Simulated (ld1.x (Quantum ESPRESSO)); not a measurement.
# Pseudopotential generation for Ac: TM, BP86, part 2 of 2

Aim: build the potential from the settings below, then test how well it stands in for the atom: other configurations, scattering, ghost states and the plane-wave cutoff that it needs.

ld1.x (Quantum ESPRESSO) 7.5; BP86, fully relativistic. The steps go on from the part before.

### 3 Configuration tests

Ac.test.in

```
 &input
   title='Ac', zed=89., rel=2, dft='BP', iswitch=2,
   config='[Rn] 5f-2 6d1 7s2 7p0', rel_dist='average'
 /
 &test
   file_pseudo='Ac.UPF', nconf=8,
   configts(1)='6s2 6p6 6d1 7s2 7p0',
   configts(2)='6s2 6p6 6d1 7s1 7p0',
   configts(3)='6s2 6p6 6d1 7s0 7p0',
   configts(4)='6s2 6p6 6d0 7s0 7p0',
   configts(5)='6s2 6p6 6d1 7s0 7p2',
   configts(6)='6s2 6p6 6d1.5 7s1.5 7p0',
   configts(7)='6s2 6p6 6d0 7s2 7p1',
   configts(8)='6s2 6p6 6d2 7s0 7p0'
 /
```

On the command line:

```
$ ld1.x < Ac.test.in > Ac.test.out
```

Ac.test.out, the pseudopotential blocks, each with the warnings that came before it:

```text
     Warning: n=1, l=0 expected 0 nodes, found 1
     Warning: n=2, l=1 expected 0 nodes, found 1
     ---------------------- Testing the pseudopotential ----------------------

     Ac
     dirac relativistic calculation

     atomic number is 89.00   valence charge is 11.00
     dft =BP   lsd =0 sic =0 latt =0  beta=0.20 tr2=1.0E-14
     mesh =1289 r(mesh) = 100.62127 xmin = -7.00 dx = 0.01250

     n l  j  nl             e AE (Ry)       e PS (Ry)    De AE-PS (Ry)
     1 0 0.5 6S   1( 2.00)       -2.97394       -2.97394       -0.00000
     2 1 0.5 6P   1( 2.00)       -1.85045       -1.85045       -0.00000
     2 1 1.5 6P   1( 4.00)       -1.35713       -1.35713        0.00000
     3 2 1.5 6D   1( 0.40)       -0.19083       -0.17357       -0.01726  !
     3 2 2.5 6D   1( 0.60)       -0.16314       -0.17357        0.01043  !
     2 0 0.5 7S   1( 2.00)       -0.29970       -0.35375        0.05406  !
     3 1 0.5 7P   1( 0.00)       -0.12193       -0.12500        0.00307
     3 1 1.5 7P   1( 0.00)       -0.08369       -0.08727        0.00359

     eps = 6.6E-15  iter = 25

     Etot =  -51577.553047 Ry,  -25788.776523 Ha, -701748.358786 eV
     Etotps =  -106.912708 Ry,     -53.456354 Ha,   -1454.621501 eV

     Ekin =      13.098539 Ry,       6.549270 Ha,     178.214704 eV
     Encl =    -106.072949 Ry,     -53.036474 Ha,   -1443.195992 eV
     Ehrt =      47.595604 Ry,      23.797802 Ha,     647.571176 eV
     Ecxc =     -56.265940 Ry,     -28.132970 Ha,    -765.537113 eV
     (Ecc =     -44.853704 Ry,     -22.426852 Ha,    -610.265733 eV)
     Epseu=      -5.267962 Ry,      -2.633981 Ha,     -71.674276 eV

     ---------------------- End of pseudopotential test ----------------------

     ---------------------- Testing the pseudopotential ----------------------

     Ac
     [...]
     n l  j  nl             e AE (Ry)       e PS (Ry)    De AE-PS (Ry)
     1 0 0.5 6S   1( 2.00)       -3.40024       -3.45475        0.05451  !
     2 1 0.5 6P   1( 2.00)       -2.27559       -2.32516        0.04958  !
     2 1 1.5 6P   1( 4.00)       -1.77990       -1.82511        0.04521  !
     3 2 1.5 6D   1( 0.40)       -0.57798       -0.59272        0.01474  !
     3 2 2.5 6D   1( 0.60)       -0.54438       -0.59272        0.04834  !
     2 0 0.5 7S   1( 1.00)       -0.65110       -0.75909        0.10799  !
     3 1 0.5 7P   1( 0.00)       -0.43224       -0.47133        0.03909  !
     3 1 1.5 7P   1( 0.00)       -0.37109       -0.41185        0.04075  !

     eps = 8.2E-15  iter = 13

     Etot =  -51577.081000 Ry,  -25788.540500 Ha, -701741.936268 eV
     Etotps =  -106.361329 Ry,     -53.180665 Ha,   -1447.119607 eV
     dEtot_ae =       0.472046 Ry
     dEtot_ps =       0.551379 Ry,   Delta E=      -0.079333 Ry

     [...]
     ---------------------- End of pseudopotential test ----------------------

     ---------------------- Testing the pseudopotential ----------------------

     Ac
     [...]
     n l  j  nl             e AE (Ry)       e PS (Ry)    De AE-PS (Ry)
     1 0 0.5 6S   1( 2.00)       -3.89034       -4.01927        0.12893  !
     2 1 0.5 6P   1( 2.00)       -2.76276       -2.87836        0.11560  !
     2 1 1.5 6P   1( 4.00)       -2.26191       -2.36622        0.10430  !
     3 2 1.5 6D   1( 0.40)       -1.01035       -1.07255        0.06220  !
     3 2 2.5 6D   1( 0.60)       -0.96981       -1.07255        0.10273  !
     2 0 0.5 7S   1( 0.00)       -1.02384       -1.22098        0.19714  !
     3 1 0.5 7P   1( 0.00)       -0.76125       -0.86891        0.10765  !
     3 1 1.5 7P   1( 0.00)       -0.67700       -0.79057        0.11357  !

     eps = 1.7E-15  iter = 10

     Etot =  -51576.243107 Ry,  -25788.121553 Ha, -701730.536149 eV
     Etotps =  -105.375848 Ry,     -52.687924 Ha,   -1433.711454 eV
     dEtot_ae =       1.309940 Ry
     dEtot_ps =       1.536860 Ry,   Delta E=      -0.226920 Ry

     [...]
     ---------------------- End of pseudopotential test ----------------------

     ---------------------- Testing the pseudopotential ----------------------

     Ac
     [...]
     n l  j  nl             e AE (Ry)       e PS (Ry)    De AE-PS (Ry)
     1 0 0.5 6S   1( 2.00)       -4.55751       -4.68818        0.13067  !
     2 1 0.5 6P   1( 2.00)       -3.41714       -3.53731        0.12017  !
     2 1 1.5 6P   1( 4.00)       -2.89870       -3.01069        0.11199  !
     3 2 1.5 6D   1( 0.00)       -1.56291       -1.64129        0.07838  !
     3 2 2.5 6D   1( 0.00)       -1.51254       -1.64129        0.12876  !
     2 0 0.5 7S   1( 0.00)       -1.48054       -1.75402        0.27348  !
     3 1 0.5 7P   1( 0.00)       -1.17110       -1.32893        0.15783  !
     3 1 1.5 7P   1( 0.00)       -1.06153       -1.23172        0.17019  !

     eps = 1.2E-15  iter =  9

     Etot =  -51574.988292 Ry,  -25787.494146 Ha, -701713.463529 eV
     Etotps =  -104.023393 Ry,     -52.011696 Ha,   -1415.310357 eV
     dEtot_ae =       2.564754 Ry
     dEtot_ps =       2.889316 Ry,   Delta E=      -0.324562 Ry

     [...]
     ---------------------- End of pseudopotential test ----------------------

     ---------------------- Testing the pseudopotential ----------------------

     Ac
     [...]
     n l  j  nl             e AE (Ry)       e PS (Ry)    De AE-PS (Ry)
     1 0 0.5 6S   1( 2.00)       -3.15307       -3.22109        0.06802  !
     2 1 0.5 6P   1( 2.00)       -2.02718       -2.08433        0.05715  !
     2 1 1.5 6P   1( 4.00)       -1.52925       -1.57752        0.04827  !
     3 2 1.5 6D   1( 0.40)       -0.32136       -0.32772        0.00636  !
     3 2 2.5 6D   1( 0.60)       -0.28847       -0.32772        0.03925  !
     2 0 0.5 7S   1( 0.00)       -0.39927       -0.49620        0.09693  !
     3 1 0.5 7P   1( 0.67)       -0.20463       -0.21811        0.01348  !
     3 1 1.5 7P   1( 1.33)       -0.15964       -0.16875        0.00911  !

     eps = 5.6E-15  iter = 17

     Etot =  -51577.126274 Ry,  -25788.563137 Ha, -701742.552252 eV
     Etotps =  -106.350197 Ry,     -53.175098 Ha,   -1446.968138 eV
     dEtot_ae =       0.426772 Ry
     dEtot_ps =       0.562512 Ry,   Delta E=      -0.135739 Ry

     [...]
     ---------------------- End of pseudopotential test ----------------------

     ---------------------- Testing the pseudopotential ----------------------

     Ac
     [...]
     n l  j  nl             e AE (Ry)       e PS (Ry)    De AE-PS (Ry)
     1 0 0.5 6S   1( 2.00)       -2.94307       -2.96514        0.02206  !
     2 1 0.5 6P   1( 2.00)       -1.82132       -1.83972        0.01840  !
     2 1 1.5 6P   1( 4.00)       -1.33029       -1.34555        0.01526  !
     3 2 1.5 6D   1( 0.60)       -0.17467       -0.16580       -0.00887  !
     3 2 2.5 6D   1( 0.90)       -0.14819       -0.16580        0.01762  !
     2 0 0.5 7S   1( 1.50)       -0.28881       -0.34966        0.06085  !
     3 1 0.5 7P   1( 0.00)       -0.11590       -0.12310        0.00720  !
     3 1 1.5 7P   1( 0.00)       -0.07982       -0.08634        0.00652  !

     eps = 4.1E-15  iter = 18

     Etot =  -51577.489132 Ry,  -25788.744566 Ha, -701747.489184 eV
     Etotps =  -106.821686 Ry,     -53.410843 Ha,   -1453.383085 eV
     dEtot_ae =       0.063915 Ry
     dEtot_ps =       0.091022 Ry,   Delta E=      -0.027107 Ry

     [...]
     ---------------------- End of pseudopotential test ----------------------

     ---------------------- Testing the pseudopotential ----------------------

     Ac
     [...]
     n l  j  nl             e AE (Ry)       e PS (Ry)    De AE-PS (Ry)
     1 0 0.5 6S   1( 2.00)       -3.14176       -3.12262       -0.01914  !
     2 1 0.5 6P   1( 2.00)       -2.01258       -1.99749       -0.01508  !
     2 1 1.5 6P   1( 4.00)       -1.51117       -1.49979       -0.01138  !
     3 2 1.5 6D   1( 0.00)       -0.29982       -0.27521       -0.02462  !
     3 2 2.5 6D   1( 0.00)       -0.26687       -0.27521        0.00834  !
     2 0 0.5 7S   1( 2.00)       -0.37964       -0.43908        0.05944  !
     3 1 0.5 7P   1( 0.33)       -0.18277       -0.18183       -0.00094
     3 1 1.5 7P   1( 0.67)       -0.13649       -0.13624       -0.00025

     eps = 2.7E-15  iter = 18

     Etot =  -51577.451221 Ry,  -25788.725610 Ha, -701746.973379 eV
     Etotps =  -106.814926 Ry,     -53.407463 Ha,   -1453.291108 eV
     dEtot_ae =       0.101826 Ry
     dEtot_ps =       0.097782 Ry,   Delta E=       0.004043 Ry

     [...]
     ---------------------- End of pseudopotential test ----------------------

     ---------------------- Testing the pseudopotential ----------------------

     Ac
     [...]
     n l  j  nl             e AE (Ry)       e PS (Ry)    De AE-PS (Ry)
     1 0 0.5 6S   1( 2.00)       -3.31311       -3.42887        0.11575  !
     2 1 0.5 6P   1( 2.00)       -2.19299       -2.29427        0.10128  !
     2 1 1.5 6P   1( 4.00)       -1.70320       -1.79202        0.08882  !
     3 2 1.5 6D   1( 0.80)       -0.52370       -0.56649        0.04279  !
     3 2 2.5 6D   1( 1.20)       -0.49223       -0.56649        0.07425  !
     2 0 0.5 7S   1( 0.00)       -0.60919       -0.74405        0.13486  !
     3 1 0.5 7P   1( 0.00)       -0.39834       -0.45978        0.06144  !
     3 1 1.5 7P   1( 0.00)       -0.34175       -0.40260        0.06085  !

     eps = 8.0E-15  iter = 10

     Etot =  -51576.981939 Ry,  -25788.490970 Ha, -701740.588475 eV
     Etotps =  -106.189292 Ry,     -53.094646 Ha,   -1444.778918 eV
     dEtot_ae =       0.571107 Ry
     dEtot_ps =       0.723416 Ry,   Delta E=      -0.152309 Ry

     [...]
     ---------------------- End of pseudopotential test ----------------------
```

The tests as a table, with energies relative to 6s2 6p6 6d1 7s2 7p0.

```csv
valence configuration,charge,ΔE all-electron (eV),error AE − PS (meV)
6s2 6p6 6d1 7s1 7p0,+1,6.423,-1079
6s2 6p6 6d1 7s0 7p0,+2,17.823,-3087
6s2 6p6 6d0 7s0 7p0,+3,34.895,-4416
6s2 6p6 6d1 7s0 7p2,0,5.807,-1847
6s2 6p6 6d1.5 7s1.5 7p0,0,0.870,-369
6s2 6p6 6d0 7s2 7p1,0,1.385,+55
6s2 6p6 6d2 7s0 7p0,+1,7.770,-2072
```

### 4 Scattering by logarithmic derivatives

Taken from the files of the generation run. The phase is arctan(r·u′/u) with u = r·R, unwrapped, with energies in Ry. A pole is an energy at which the radial function vanishes at the test radius. The pseudo phase is shifted by a multiple of π to meet the all-electron one at the reference energy. Levels narrower than the energy grid can be missing from the poles. The last column is the largest difference on the grid between −1 and +1 Ry.

| channel | radius (bohr) | reference (Ry) | poles AE | poles PS | window around the reference with phases within 0.05 rad (Ry) | largest difference near zero (rad) |
| --- | --- | --- | --- | --- | --- | --- |
| s | 3.51 | -2.97 | -2.94, 1.53 | -2.94, 0.76, 4.20 | below -0.9 | 0.590 |
| p1/2 | 3.51 | -1.85 | -1.77, 2.38 | -1.77, 2.21 | below 0.1 | 0.146 |
| p3/2 | 3.51 | -1.36 | -1.20, 3.01 | -1.20, 2.50 | below 0.2 | 0.405 |
| d3/2 | 3.51 | -0.19 | 0.48, 4.82 | 0.53, 4.46 | not even at the reference energy | 0.141 |
| d5/2 | 3.51 | -0.16 | 0.58, 4.99 | 0.53, 4.46 | not even at the reference energy | 0.081 |
| f5/2 | 3.51 | 2.36 | 0.12, 3.00 | 2.93 | 1.8 to 3.5 | 3.110 |
| f7/2 | 3.51 | 2.36 | 0.16, 3.05 | 2.96 | 1.8 to 3.5 | 3.109 |

Phases (rad) along the scan:

```csv
E (Ry),f5/2 AE,f5/2 PS,p1/2 AE,p1/2 PS
-5.00,1.447,-1.694,1.433,1.433
-4.48,1.440,-1.701,1.424,1.424
-3.96,1.432,-1.708,1.412,1.412
-3.44,1.423,-1.717,1.396,1.395
-2.92,1.411,-1.728,1.371,1.371
-2.40,1.397,-1.742,1.319,1.319
-1.88,1.377,-1.759,-1.054,-1.055
-1.36,1.347,-1.783,-1.765,-1.766
-0.84,1.294,-1.817,-1.859,-1.862
-0.32,1.117,-1.872,-2.017,-2.028
0.20,-1.678,-1.975,-2.567,-2.648
0.72,-1.984,-2.247,-4.055,-4.137
1.24,-2.796,-3.333,-4.492,-4.522
1.76,-4.270,-4.317,-4.629,-4.650
2.28,-4.570,-4.571,-4.701,-4.721
2.80,-4.682,-4.689,-4.754,-4.779
3.32,-4.754,-4.787,-4.805,-4.846
3.84,-4.825,-4.964,-4.872,-4.961
4.36,-4.935,-6.499,-4.995,-5.366
4.88,-5.280,-7.606,-5.428,-7.184
```

### 5 Plane-wave convergence, by spherical Bessel functions

A separate test, outside the generator: the pseudo-atom's Hamiltonian at the reference potential is diagonalised in spherical Bessel functions j_l(qr) that vanish at 20 bohr, with q² up to the cutoff.

All-electron valence levels (Ry): 6s -2.9739, 7s -0.2997, 6p1/2 -1.8504, 7p1/2 -0.1219, 6p3/2 -1.3571, 7p3/2 -0.0837, 6d3/2 -0.1908, 6d5/2 -0.1631. The lowest levels of each channel (Ry) by cutoff; the last column sums, over occupied levels, occupation times the distance from the level at 400 Ry. A positive value at high cutoff is not a bound level.

```
cutoff (Ry)     s #1     s #2  p1/2 #1  p1/2 #2  p3/2 #1  p3/2 #2   f5/2 #1   f7/2 #1  d3/2 #1  d5/2 #1  Σ f·Δε (mRy)
          8  -2.9123  -0.3526  -1.8416  -0.1228  -1.3546  -0.0867    0.0637    0.0831  -0.1727  -0.1727         152.9
         12  -2.9619  -0.3530  -1.8499  -0.1246  -1.3558  -0.0869    0.0449    0.0827  -0.1732  -0.1732          31.0
         18  -2.9683  -0.3533  -1.8503  -0.1247  -1.3570  -0.0870   -1.3466   -0.3556  -0.1732  -0.1732          11.9
         21  -2.9694  -0.3533  -1.8504  -0.1247  -1.3570  -0.0870   -3.8566   -1.6148  -0.1732  -0.1732           9.3
         25  -2.9713  -0.3533  -1.8504  -0.1247  -1.3571  -0.0870   -8.8044   -4.9180  -0.1732  -0.1732           5.3
         35  -2.9737  -0.3533  -1.8504  -0.1247  -1.3571  -0.0870  -14.8305   -9.8580  -0.1732  -0.1732           0.4
         45  -2.9738  -0.3533  -1.8504  -0.1247  -1.3571  -0.0870  -16.8906  -11.7984  -0.1732  -0.1732           0.2
        400  -2.9739  -0.3533  -1.8504  -0.1247  -1.3571  -0.0870  -17.8360  -12.7336  -0.1732  -0.1732           0.0
```

The sum stays within 10 mRy from 21 Ry and within 1 mRy from 35 Ry. The sum leaves out empty levels, which can need more. Ghost test: ghost states, bound below the all-electron valence or empty levels of the same l: f5/2 at -242.7 eV, f7/2 at -173.2 eV.

### 6 What came out

The summary covers parts 1 to 2.

```
                                                quantity                                   value
               cutoffs for 10 and 1 mRy, occupied levels                         21 Ry and 35 Ry
                                            bound ghosts  f5/2 at -242.67 eV, f7/2 at -173.25 eV
                       largest miss of a reference level                            736 meV (7s)
                            largest test error (AE − PS)      -4416 meV, for 6s2 6p6 6d0 7s0 7p0
largest phase difference near zero energy, channels read                               3.110 rad
```

**Reading.** It has a bound ghost (f5/2, f7/2), a state that the atom doesn't have, and that rules the file out. Already in the reference configuration the 7s level is off by 736 meV; it has no partial wave or projector of its own. By total energies transferability is poor: the largest error is 4416 meV on 34.9 eV, for 6s2 6p6 6d0 7s0 7p0. It counts as soft on the atom at that tolerance, with 21 Ry needed at the looser tolerance. The slowest occupied level is 6s: taken alone it needs 30 Ry to come within 1 mRy, against 15 Ry for 6p. Of the channels read, f5/2 scatters worst near zero energy, by up to 3.11 rad. A step near π is an extra or missing state, not a misfit of shape.

Timing: the calculation behind this took 3.6 s of wall time on one thread (processor not recorded).
